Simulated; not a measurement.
Debugging a ladder of basis sets of C2H4I, SMILES C[CH]I (unnamed code's Python interface).

The script, `c2h4i.py`:
```python
import warnings

import dft as az


def main() -> None:
    warnings.simplefilter("ignore", az.DeckWarning)

    geometry_ang = [
        ("C", (-0.492, 0.3915, -0.14)),
        ("C", (0.5463, -0.571, -0.0483)),
        ("I", (1.6141, -0.7907, 1.6313)),
        ("H", (-1.4132, -0.0545, -0.3771)),
        ("H", (-0.324, 1.1266, -0.985)),
        ("H", (-0.6702, 1.0326, 0.765)),
        ("H", (0.8003, -1.2025, -0.8917)),
    ]
    geometry = az.Crystal.molecule()
    for symbol, xyz in geometry_ang:
        geometry = geometry.atom(symbol, xyz)

    model = geometry.calculation()
    model = model.functional("pbe0", dispersion="d3bj")
    model = model.spin("collinear", total=4)

    energies = {}
    for basis in ["def2-SVP", "def2-SVPD", "def2-TZVP", "def2-TZVPP"]:
        summary = model.basis(gaussian=basis).run(threads=1, pin="off").report
        size = summary["n_frozen"] + summary["n_occupied"][0] + summary["n_virtual"][0]
        energies[basis] = (summary["reference_energy_ev"] / 27.211386246, summary["free_energy_ev"] / 27.211386246)
        print(f"{basis:14s} {size:4d} orbitals  reference {energies[basis][0]:14.6f} Ha  total {energies[basis][1]:14.6f} Ha")

    last = energies["def2-TZVPP"][1]
    for basis, (_, total) in energies.items():
        print(f"{basis:14s} lies {27.211386 * (total - last):9.4f} eV above def2-TZVPP")


if __name__ == "__main__":
    main()
```

```console
$ python c2h4i.py
Traceback (most recent call last):
  File "c2h4i.py", line 39, in <module>
    main()
    ~~~~^^
  File "c2h4i.py", line 28, in main
    summary = model.basis(gaussian=basis).run(threads=1, pin="off").report
              ~~~~~~~~~~~~~~~~~~~~~~~~~~~~~~~^^^^^^^^^^^^^^^^^^^^^^
  ...
dft.GaussianBasisError: a molecule whose nuclei and cores have a total charge of 41 cannot have a net charge of 0 together with 4 unpaired electrons
```
(Library frames cut from the traceback.)

Find the fault and give the corrected script.

The fault: the count of unpaired electrons doesn't fit the count of electrons. The change:

```diff
--- before
+++ after
@@ -23,3 +23,3 @@
     model = model.functional("pbe0", dispersion="d3bj")
-    model = model.spin("collinear", total=4)
+    model = model.spin("collinear", total=1)
```

The mended script runs so:

Running `python c2h4i.py` prints:
```text
def2-SVP         74 orbitals  reference    -376.107732 Ha  total    -376.112092 Ha
def2-SVPD       107 orbitals  reference    -376.113170 Ha  total    -376.117530 Ha
def2-TZVP       136 orbitals  reference    -376.204964 Ha  total    -376.209324 Ha
def2-TZVPP      168 orbitals  reference    -376.206341 Ha  total    -376.210700 Ha
def2-SVP       lies    2.6833 eV above def2-TZVPP
def2-SVPD      lies    2.5353 eV above def2-TZVPP
def2-TZVP      lies    0.0375 eV above def2-TZVPP
def2-TZVPP     lies    0.0000 eV above def2-TZVPP
```

The drop along the ladder measures the basis error, and is no property of the molecule. The geometry is a force-field or estimated start, not a minimum of this method, and the last set is no limit. Much of the fall in a total is atomic energy, which cancels in bond and reaction energies. def2 sets replace the cores of elements past krypton by effective core potentials. The species is open-shell (spin multiplicity 2). Total less reference energy is the dispersion correction. It ran for 26 s on 1 thread of Arm Neoverse V1, with other jobs on the host, peak memory 0.43 GiB.
